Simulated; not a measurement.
**BH₂Se radical: an energy map over bond length B1–Se2 and bond length B1–H3**

How does the energy of BH₂Se, SMILES [BH][SeH], spin multiplicity 2 change over two coordinates at once? A grid of runs gives the map.

Method: UHF/def2-TZVP; program: unnamed code.

### 1 Starting geometry

SMILES `[BH][SeH]`, 4 atoms, charge 0, spin multiplicity 2.

Atoms are counted from 1 here; the program's logs count them from 0.

Bond lengths: B1–Se2 1.888 Å, B1–H3 1.213 Å, Se2–H4 1.495 Å. Angles: Se2–B1–H3 124.2°, B1–Se2–H4 97.7°.

Coordinates:

| atom | x (Å) | y (Å) | z (Å) |
| --- | --- | --- | --- |
| B1 | -0.0901 | -0.7799 | 0.2756 |
| Se2 | 0.3435 | 0.9946 | -0.2019 |
| H3 | 0.5734 | -1.4670 | 1.0226 |
| H4 | -0.8267 | 1.2523 | -1.0962 |

### 2 Geometry optimisation

Input file input.yaml:

```yaml
crystal:
  periodic: [false, false, false]
  atoms:
    - { symbol: B, position_ang: [-0.090135, -0.779902, 0.275585] }
    - { symbol: Se, position_ang: [0.343499, 0.994591, -0.201934] }
    - { symbol: H, position_ang: [0.57335, -1.467018, 1.022565] }
    - { symbol: H, position_ang: [-0.826714, 1.252319, -1.096217] }
magnetization:
  spin_polarized: true
  initial_magnetization: 1
basis:
  gaussian: { orbitals: def2-TZVP }
hamiltonian:
  xc: hf
output:
  forces: true
relax:
  f_tol: 0.003
  max_steps: 120
```

The run is started by

```sh
$ dft run input.yaml --threads 1 --pin off --max-ram 2560MiB --backend cpu --events-out ev --progress --plain --runs-dir out
```

The log of the run:

```text
Warning: RAYON_NUM_THREADS=1 ignored (pool sized by the plan → 1); use --threads N
The last accepted step is kept in <dir> (removed where the run ends without a failure and the disk answers)
Engine: dft, aarch64-unknown-linux-gnu
Functional definition: HF
  exchange = exact_x
  correlation = 0
802 factors; their error is unknown
mean field evaluation 1: about -66002.2777 eV, gradient 8.9e0 eV
mean field evaluation 2: about -66003.2717 eV, gradient 3.6e0 eV
mean field evaluation 4: about -66003.5254 eV, gradient 6.0e-1 eV
mean field evaluation 8: about -66003.5355 eV, gradient 1.6e-1 eV
mean field evaluation 16: about -66005.2804 eV, gradient 4.2e-4 eV
mean field -66005.28042147 eV, -2425.6493155029 hartree, gradient 1.6e-5 eV, S^2 0.759609; 0 other end points of the search recorded, 0 dependent functions left out
the calculation of the forces begins
reference -66005.28042147 eV, -2425.6493155029 hartree; 21, 20 occupied and 70, 71 virtual orbitals, 802 factors
relax step   1: F+E_penalty+E_count = -66005.28042147 eV  Δ(F+E_penalty+E_count) = +0.000e0 eV  max|allowed force component| = 7.742e-1 eV/Å  Δτ_max = 0.0000 Å  (48 SCF iters, accepted)
these checks for a lower state are left out or cut short: starts, cluster_reference, orbital_swaps, neighbouring_geometries, increment
802 factors; their error is unknown
mean field -66005.31109562 eV, -2425.6504427573 hartree, gradient 2.3e-5 eV, S^2 0.759136; 0 other end points of the search recorded, 0 dependent functions left out
the calculation of the forces begins
reference -66005.31109562 eV, -2425.6504427573 hartree; 21, 20 occupied and 70, 71 virtual orbitals, 802 factors
relax step   2: F+E_penalty+E_count = -66005.31109562 eV  Δ(F+E_penalty+E_count) = -3.067e-2 eV  max|allowed force component| = 2.305e-1 eV/Å  Δτ_max = 0.0190 Å  (41 SCF iters, accepted)
these checks for a lower state are left out or cut short: starts, cluster_reference, orbital_swaps, neighbouring_geometries, increment
802 factors; their error is unknown
mean field -66005.31242107 eV, -2425.6504914666 hartree, gradient 2.2e-5 eV, S^2 0.758925; 0 other end points of the search recorded, 0 dependent functions left out
the calculation of the forces begins
reference -66005.31242107 eV, -2425.6504914666 hartree; 21, 20 occupied and 70, 71 virtual orbitals, 802 factors
relax step   3: F+E_penalty+E_count = -66005.31242107 eV  Δ(F+E_penalty+E_count) = -1.325e-3 eV  max|allowed force component| = 2.628e-2 eV/Å  Δτ_max = 0.0131 Å  (43 SCF iters, accepted)
these checks for a lower state are left out or cut short: starts, cluster_reference, orbital_swaps, neighbouring_geometries, increment
802 factors; their error is unknown
mean field evaluation 32: about -66003.5666 eV, gradient 9.9e-1 eV
mean field -66005.31258728 eV, -2425.6504975748 hartree, gradient 1.9e-5 eV, S^2 0.758939; 0 other end points of the search recorded, 0 dependent functions left out
the calculation of the forces begins
reference -66005.31258728 eV, -2425.6504975748 hartree; 21, 20 occupied and 70, 71 virtual orbitals, 802 factors
relax step   4: F+E_penalty+E_count = -66005.31258728 eV  Δ(F+E_penalty+E_count) = -1.662e-4 eV  max|allowed force component| = 1.481e-2 eV/Å  Δτ_max = 0.0062 Å  (43 SCF iters, accepted)
these checks for a lower state are left out or cut short: starts, cluster_reference, orbital_swaps, neighbouring_geometries, increment
802 factors; their error is unknown
mean field -66005.31259757 eV, -2425.6504979531 hartree, gradient 1.5e-5 eV, S^2 0.758942; 0 other end points of the search recorded, 0 dependent functions left out
the calculation of the forces begins
reference -66005.31259757 eV, -2425.6504979531 hartree; 21, 20 occupied and 70, 71 virtual orbitals, 802 factors
relax step   5: F+E_penalty+E_count = -66005.31259757 eV  Δ(F+E_penalty+E_count) = -1.029e-5 eV  max|allowed force component| = 1.541e-4 eV/Å  Δτ_max = 0.0010 Å  (40 SCF iters, accepted)
802 factors; their error is unknown
mean field evaluation 64: about -66005.3126 eV, gradient 6.3e-5 eV
mean field -66005.31259757 eV, -2425.6504979531 hartree, gradient 1.4e-5 eV, S^2 0.758942; 1 other end points of the search recorded, 0 dependent functions left out
the calculation of the forces begins
reference -66005.31259757 eV, -2425.6504979531 hartree; 21, 20 occupied and 70, 71 virtual orbitals, 802 factors
Total energy: -66005.31259757 eV, -2425.6504979531 hartree
Atom 0 at    -0.091979    -0.795228     0.283305 Å, force     0.000077    -0.000009     0.000106 eV/Å
Atom 1 at     0.330422     0.997009    -0.211023 Å, force    -0.000028    -0.000078     0.000031 eV/Å
Atom 2 at     0.570049    -1.449805     1.011081 Å, force    -0.000086     0.000130    -0.000153 eV/Å
Atom 3 at    -0.808492     1.248015    -1.083364 Å, force     0.000037    -0.000042     0.000016 eV/Å
Dipole moment:    -0.050507     0.023805    -0.044183 e Å
```

Run time: 8.8 s. Hardware: 1 thread of Arm Neoverse V2, shared host; peak memory 0.16 GiB.

Along the way:

| step | energy from step 1 (eV) | largest force component (eV/Å) |
| --- | --- | --- |
| 1 | 0.0000 | 0.7742 |
| 2 | -0.0307 | 0.2305 |
| 3 | -0.0320 | 0.0263 |
| 4 | -0.0322 | 0.0148 |
| 5 | -0.0322 | 0.0002 |

Close pairs (by a distance rule), those that changed most:

| bond | before (Å) | after (Å) | change (Å) |
| --- | --- | --- | --- |
| Se2–H4 | 1.495 | 1.456 | -0.039 |
| B1–H3 | 1.213 | 1.182 | -0.031 |
| B1–Se2 | 1.888 | 1.907 | +0.018 |

### 3 Setting up the map

- bond length B1–Se2: 15 values from 1.640 to 2.669 Å
- bond length B1–H3: 15 values from 1.016 to 1.654 Å

Nothing else is relaxed (all other coordinates rigid). Energies count from the relaxed molecule at the same level.

Below, 3 of the grid's runs; all are launched alike.

### 4 The run at bond length B1–Se2 = 2.449 Å, bond length B1–H3 = 1.654 Å

Input file input.yaml:

```yaml
crystal:
  periodic: [false, false, false]
  atoms:
    - { symbol: B, position_ang: [-0.091979, -0.795228, 0.283305] }
    - { symbol: Se, position_ang: [0.450606, 1.506946, -0.351671] }
    - { symbol: H, position_ang: [0.834649, -1.711428, 1.301959] }
    - { symbol: H, position_ang: [-0.688308, 1.757952, -1.224013] }
magnetization:
  spin_polarized: true
  initial_magnetization: 1
basis:
  gaussian: { orbitals: def2-TZVP }
hamiltonian:
  xc: hf
output:
  forces: true
```

The run is started by

```sh
$ dft run input.yaml --threads 1 --pin off --max-ram 2560MiB --backend cpu --events-out ev --progress --plain --runs-dir out
```

The log of the run:

```text
Warning: RAYON_NUM_THREADS=1 ignored (pool sized by the plan → 1); use --threads N
Engine: dft, aarch64-unknown-linux-gnu
Functional definition: HF
  exchange = exact_x
  correlation = 0
802 factors; their error is unknown
mean field evaluation 1: about -65998.8818 eV, gradient 1.0e1 eV
mean field evaluation 2: about -66000.1404 eV, gradient 6.6e0 eV
mean field evaluation 4: about -66000.6737 eV, gradient 1.5e0 eV
mean field evaluation 8: about -66000.7511 eV, gradient 1.7e-1 eV
mean field evaluation 16: about -66002.5040 eV, gradient 1.1e-3 eV
mean field evaluation 32: about -66001.8791 eV, gradient 2.8e0 eV
mean field evaluation 64: about -66000.7370 eV, gradient 6.1e-1 eV
mean field -66002.50400446 eV, -2425.5472840598 hartree, gradient 2.9e-5 eV, S^2 0.807373; 0 other end points of the search recorded, 0 dependent functions left out
the calculation of the forces begins
reference -66002.50400446 eV, -2425.5472840598 hartree; 21, 20 occupied and 70, 71 virtual orbitals, 802 factors
Total energy: -66002.50400446 eV, -2425.5472840598 hartree
Atom 0 at    -0.091979    -0.795228     0.283305 Å, force     2.574068     0.486621     1.514520 eV/Å
Atom 1 at     0.450606     1.506946    -0.351671 Å, force    -0.358788    -2.629755     0.900298 eV/Å
Atom 2 at     0.834649    -1.711428     1.301959 Å, force    -2.145658     2.407803    -2.482955 eV/Å
Atom 3 at    -0.688308     1.757952    -1.224013 Å, force    -0.069622    -0.264670     0.068137 eV/Å
Dipole moment:    -0.151545    -0.198529    -0.015464 e Å
```

Run time: 3.8 s. Hardware: 1 thread of Arm Neoverse V2, shared host; peak memory 0.23 GiB.

On the map this point reads 271 kJ/mol.

### 5 Grid point bond length B1–Se2 = 1.934 Å, bond length B1–H3 = 1.199 Å

Input file input.yaml:

```yaml
crystal:
  periodic: [false, false, false]
  atoms:
    - { symbol: B, position_ang: [-0.091979, -0.795228, 0.283305] }
    - { symbol: Se, position_ang: [0.336506, 1.022822, -0.218142] }
    - { symbol: H, position_ang: [0.579742, -1.45939, 1.021737] }
    - { symbol: H, position_ang: [-0.802408, 1.273827, -1.090484] }
magnetization:
  spin_polarized: true
  initial_magnetization: 1
basis:
  gaussian: { orbitals: def2-TZVP }
hamiltonian:
  xc: hf
output:
  forces: true
```

The run is started by

```sh
$ dft run input.yaml --threads 1 --pin off --max-ram 2560MiB --backend cpu --events-out ev --progress --plain --runs-dir out
```

The log of the run:

```text
Warning: RAYON_NUM_THREADS=1 ignored (pool sized by the plan → 1); use --threads N
Engine: dft, aarch64-unknown-linux-gnu
Functional definition: HF
  exchange = exact_x
  correlation = 0
802 factors; their error is unknown
mean field evaluation 1: about -66002.2891 eV, gradient 8.9e0 eV
mean field evaluation 2: about -66003.2908 eV, gradient 3.6e0 eV
mean field evaluation 4: about -66003.5455 eV, gradient 6.4e-1 eV
mean field evaluation 8: about -66003.5568 eV, gradient 6.8e-2 eV
mean field evaluation 16: about -66004.0378 eV, gradient 8.9e0 eV
mean field -66005.30168802 eV, -2425.6500970342 hartree, gradient 1.7e-5 eV, S^2 0.758530; 0 other end points of the search recorded, 0 dependent functions left out
the calculation of the forces begins
reference -66005.30168802 eV, -2425.6500970342 hartree; 21, 20 occupied and 70, 71 virtual orbitals, 802 factors
Total energy: -66005.30168802 eV, -2425.6500970342 hartree
Atom 0 at    -0.091979    -0.795228     0.283305 Å, force     0.305017     0.216206     0.110733 eV/Å
Atom 1 at     0.336506     1.022822    -0.218142 Å, force    -0.078008    -0.448794     0.142412 eV/Å
Atom 2 at     0.579742    -1.459390     1.021737 Å, force    -0.225167     0.261515    -0.264434 eV/Å
Atom 3 at    -0.802408     1.273827    -1.090484 Å, force    -0.001842    -0.028927     0.011289 eV/Å
Dipole moment:    -0.054669     0.009979    -0.040976 e Å
```

It took 1.6 s on 1 thread of Arm Neoverse V2, shared host; peak memory 0.15 GiB.

Energy on the map's scale: 1.1 kJ/mol.

### 6 The run at bond length B1–Se2 = 1.860 Å, bond length B1–H3 = 1.654 Å

Input file input.yaml:

```yaml
crystal:
  periodic: [false, false, false]
  atoms:
    - { symbol: B, position_ang: [-0.091979, -0.795228, 0.283305] }
    - { symbol: Se, position_ang: [0.320111, 0.953258, -0.198956] }
    - { symbol: H, position_ang: [0.834649, -1.711428, 1.301959] }
    - { symbol: H, position_ang: [-0.818803, 1.204264, -1.071297] }
magnetization:
  spin_polarized: true
  initial_magnetization: 1
basis:
  gaussian: { orbitals: def2-TZVP }
hamiltonian:
  xc: hf
output:
  forces: true
```

The run is started by

```sh
$ dft run input.yaml --threads 1 --pin off --max-ram 2560MiB --backend cpu --events-out ev --progress --plain --runs-dir out
```

The log of the run:

```text
Warning: RAYON_NUM_THREADS=1 ignored (pool sized by the plan → 1); use --threads N
Engine: dft, aarch64-unknown-linux-gnu
Functional definition: HF
  exchange = exact_x
  correlation = 0
802 factors; their error is unknown
mean field evaluation 1: about -66000.6706 eV, gradient 8.7e0 eV
mean field evaluation 2: about -66001.7169 eV, gradient 3.9e0 eV
mean field evaluation 4: about -66002.0546 eV, gradient 7.5e-1 eV
mean field evaluation 8: about -66002.0740 eV, gradient 1.6e-1 eV
mean field evaluation 16: about -66003.8199 eV, gradient 2.7e-2 eV
mean field -66003.81994826 eV, -2425.5956441026 hartree, gradient 2.6e-5 eV, S^2 0.759563; 0 other end points of the search recorded, 0 dependent functions left out
the calculation of the forces begins
reference -66003.81994826 eV, -2425.5956441026 hartree; 21, 20 occupied and 70, 71 virtual orbitals, 802 factors
Total energy: -66003.81994826 eV, -2425.5956441026 hartree
Atom 0 at    -0.091979    -0.795228     0.283305 Å, force     1.977748    -3.428083     2.813035 eV/Å
Atom 1 at     0.320111     0.953258    -0.198956 Å, force     0.415318     0.971696    -0.143102 eV/Å
Atom 2 at     0.834649    -1.711428     1.301959 Å, force    -2.341640     2.512136    -2.659618 eV/Å
Atom 3 at    -0.818803     1.204264    -1.071297 Å, force    -0.051426    -0.055749    -0.010315 eV/Å
Dipole moment:    -0.113935     0.196494    -0.161617 e Å
```

Wall time 1.6 s (1 thread of Arm Neoverse V2, shared host); peak memory 0.15 GiB.

Energy on the map's scale: 144 kJ/mol.

### 7 All points together

225 points were computed. Energies in kJ/mol, from the relaxed molecule at the same level:

| bond length B1–H3 (Å) ↓, bond length B1–Se2 (Å) → | 1.640 | 1.713 | 1.787 | 1.860 | 1.934 | 2.007 | 2.081 | 2.154 | 2.228 | 2.301 | 2.375 | 2.449 | 2.522 | 2.596 | 2.669 |
| --- | --- | --- | --- | --- | --- | --- | --- | --- | --- | --- | --- | --- | --- | --- | --- |
| 1.654 | 243 | 189 | 158 | 144 | 143 | 150 | 164 | 182 | 203 | 225 | 248 | 271 | 291 | 309 | 324 |
| 1.609 | 225 | 170 | 139 | 125 | 124 | 131 | 146 | 164 | 185 | 207 | 230 | 253 | 274 | 292 | 307 |
| 1.563 | 206 | 151 | 120 | 106 | 105 | 113 | 127 | 145 | 166 | 189 | 212 | 235 | 256 | 274 | 289 |
| 1.518 | 188 | 133 | 102 | 88 | 87 | 95 | 109 | 127 | 148 | 171 | 195 | 218 | 239 | 258 | 273 |
| 1.472 | 170 | 116 | 84 | 70 | 69 | 77 | 91 | 109 | 131 | 153 | 177 | 200 | 222 | 241 | 256 |
| 1.426 | 154 | 99 | 68 | 54 | 52 | 60 | 74 | 93 | 114 | 137 | 161 | 184 | 206 | 225 | 241 |
| 1.381 | 139 | 84 | 53 | 39 | 37 | 45 | 59 | 78 | 99 | 122 | 146 | 170 | 192 | 211 | 228 |
| 1.335 | 126 | 71 | 39 | 25 | 24 | 32 | 46 | 64 | 86 | 109 | 133 | 157 | 179 | 199 | 215 |
| 1.290 | 115 | 60 | 29 | 15 | 13 | 21 | 35 | 53 | 75 | 98 | 122 | 146 | 169 | 189 | 206 |
| 1.244 | 107 | 52 | 21 | 7 | 5 | 13 | 27 | 45 | 67 | 90 | 114 | 138 | 161 | 182 | 199 |
| 1.199 | 103 | 48 | 17 | 3 | 1 | 9 | 23 | 41 | 63 | 86 | 110 | 135 | 158 | 179 | 196 |
| 1.153 | 104 | 49 | 17 | 3 | 2 | 9 | 23 | 42 | 64 | 87 | 111 | 136 | 159 | 180 | 198 |
| 1.107 | 111 | 56 | 24 | 10 | 9 | 16 | 30 | 49 | 70 | 94 | 118 | 143 | 166 | 188 | 206 |
| 1.062 | 125 | 70 | 38 | 24 | 23 | 30 | 45 | 63 | 85 | 108 | 132 | 157 | 181 | 203 | 221 |
| 1.016 | 149 | 94 | 62 | 48 | 47 | 54 | 69 | 87 | 109 | 132 | 157 | 182 | 205 | 228 | 247 |

The dipole moment (D) at each point:

| bond length B1–H3 (Å) ↓, bond length B1–Se2 (Å) → | 1.640 | 1.713 | 1.787 | 1.860 | 1.934 | 2.007 | 2.081 | 2.154 | 2.228 | 2.301 | 2.375 | 2.449 | 2.522 | 2.596 | 2.669 |
| --- | --- | --- | --- | --- | --- | --- | --- | --- | --- | --- | --- | --- | --- | --- | --- |
| 1.654 | 1.83 | 1.69 | 1.52 | 1.34 | 1.15 | 0.97 | 0.82 | 0.75 | 0.78 | 0.89 | 1.05 | 1.20 | 1.27 | 1.25 | 1.18 |
| 1.609 | 1.72 | 1.58 | 1.41 | 1.22 | 1.03 | 0.87 | 0.74 | 0.70 | 0.76 | 0.90 | 1.08 | 1.24 | 1.31 | 1.29 | 1.22 |
| 1.563 | 1.61 | 1.46 | 1.29 | 1.11 | 0.93 | 0.77 | 0.67 | 0.66 | 0.76 | 0.92 | 1.12 | 1.29 | 1.37 | 1.36 | 1.29 |
| 1.518 | 1.51 | 1.36 | 1.19 | 1.01 | 0.83 | 0.68 | 0.61 | 0.64 | 0.77 | 0.96 | 1.16 | 1.34 | 1.44 | 1.44 | 1.37 |
| 1.472 | 1.41 | 1.26 | 1.09 | 0.91 | 0.74 | 0.60 | 0.56 | 0.63 | 0.79 | 1.00 | 1.22 | 1.41 | 1.52 | 1.52 | 1.46 |
| 1.426 | 1.31 | 1.17 | 0.99 | 0.82 | 0.65 | 0.53 | 0.52 | 0.63 | 0.82 | 1.04 | 1.27 | 1.48 | 1.60 | 1.61 | 1.55 |
| 1.381 | 1.23 | 1.08 | 0.91 | 0.73 | 0.57 | 0.48 | 0.50 | 0.65 | 0.86 | 1.09 | 1.33 | 1.54 | 1.68 | 1.71 | 1.65 |
| 1.335 | 1.15 | 1.00 | 0.82 | 0.65 | 0.50 | 0.43 | 0.50 | 0.67 | 0.89 | 1.14 | 1.38 | 1.61 | 1.76 | 1.80 | 1.75 |
| 1.290 | 1.07 | 0.92 | 0.75 | 0.58 | 0.44 | 0.40 | 0.50 | 0.70 | 0.93 | 1.18 | 1.44 | 1.67 | 1.84 | 1.89 | 1.85 |
| 1.244 | 1.00 | 0.85 | 0.68 | 0.51 | 0.38 | 0.38 | 0.52 | 0.73 | 0.98 | 1.23 | 1.49 | 1.73 | 1.91 | 1.98 | 1.94 |
| 1.199 | 0.94 | 0.79 | 0.61 | 0.45 | 0.33 | 0.37 | 0.54 | 0.76 | 1.01 | 1.27 | 1.54 | 1.79 | 1.98 | 2.06 | 2.03 |
| 1.153 | 0.88 | 0.73 | 0.55 | 0.39 | 0.29 | 0.37 | 0.56 | 0.80 | 1.05 | 1.31 | 1.58 | 1.84 | 2.05 | 2.14 | 2.11 |
| 1.107 | 0.82 | 0.67 | 0.50 | 0.34 | 0.26 | 0.38 | 0.59 | 0.83 | 1.09 | 1.35 | 1.62 | 1.89 | 2.10 | 2.21 | 2.19 |
| 1.062 | 0.78 | 0.62 | 0.45 | 0.29 | 0.25 | 0.39 | 0.61 | 0.86 | 1.12 | 1.38 | 1.66 | 1.93 | 2.15 | 2.27 | 2.26 |
| 1.016 | 0.73 | 0.58 | 0.40 | 0.25 | 0.24 | 0.40 | 0.64 | 0.88 | 1.15 | 1.41 | 1.69 | 1.96 | 2.20 | 2.33 | 2.33 |

### 8 Summary of results

| quantity | value |
| --- | --- |
| lowest point | bond length B1–Se2 = 1.934 Å, bond length B1–H3 = 1.199 Å, 1.1 kJ/mol |
| highest computed point | bond length B1–Se2 = 2.669 Å, bond length B1–H3 = 1.654 Å, 323 kJ/mol above the lowest |
| dipole moment (D) | 0.24 at bond length B1–Se2 = 1.934 Å, bond length B1–H3 = 1.016 Å to 2.33 at bond length B1–Se2 = 2.669 Å, bond length B1–H3 = 1.016 Å; 0.33 at the lowest point |
| time for the whole task | 8.9 min on 1 thread, shared host |

**Reading.** The lowest computed point is at bond length B1–Se2 = 1.934 Å, bond length B1–H3 = 1.199 Å, 1.1 kJ/mol from the relaxed molecule at the same level. The grid shows no well of another kind. The highest computed point, bond length B1–Se2 = 2.669 Å, bond length B1–H3 = 1.654 Å, lies 323 kJ/mol above the lowest. Round the minimum the two coordinates are nearly uncoupled.
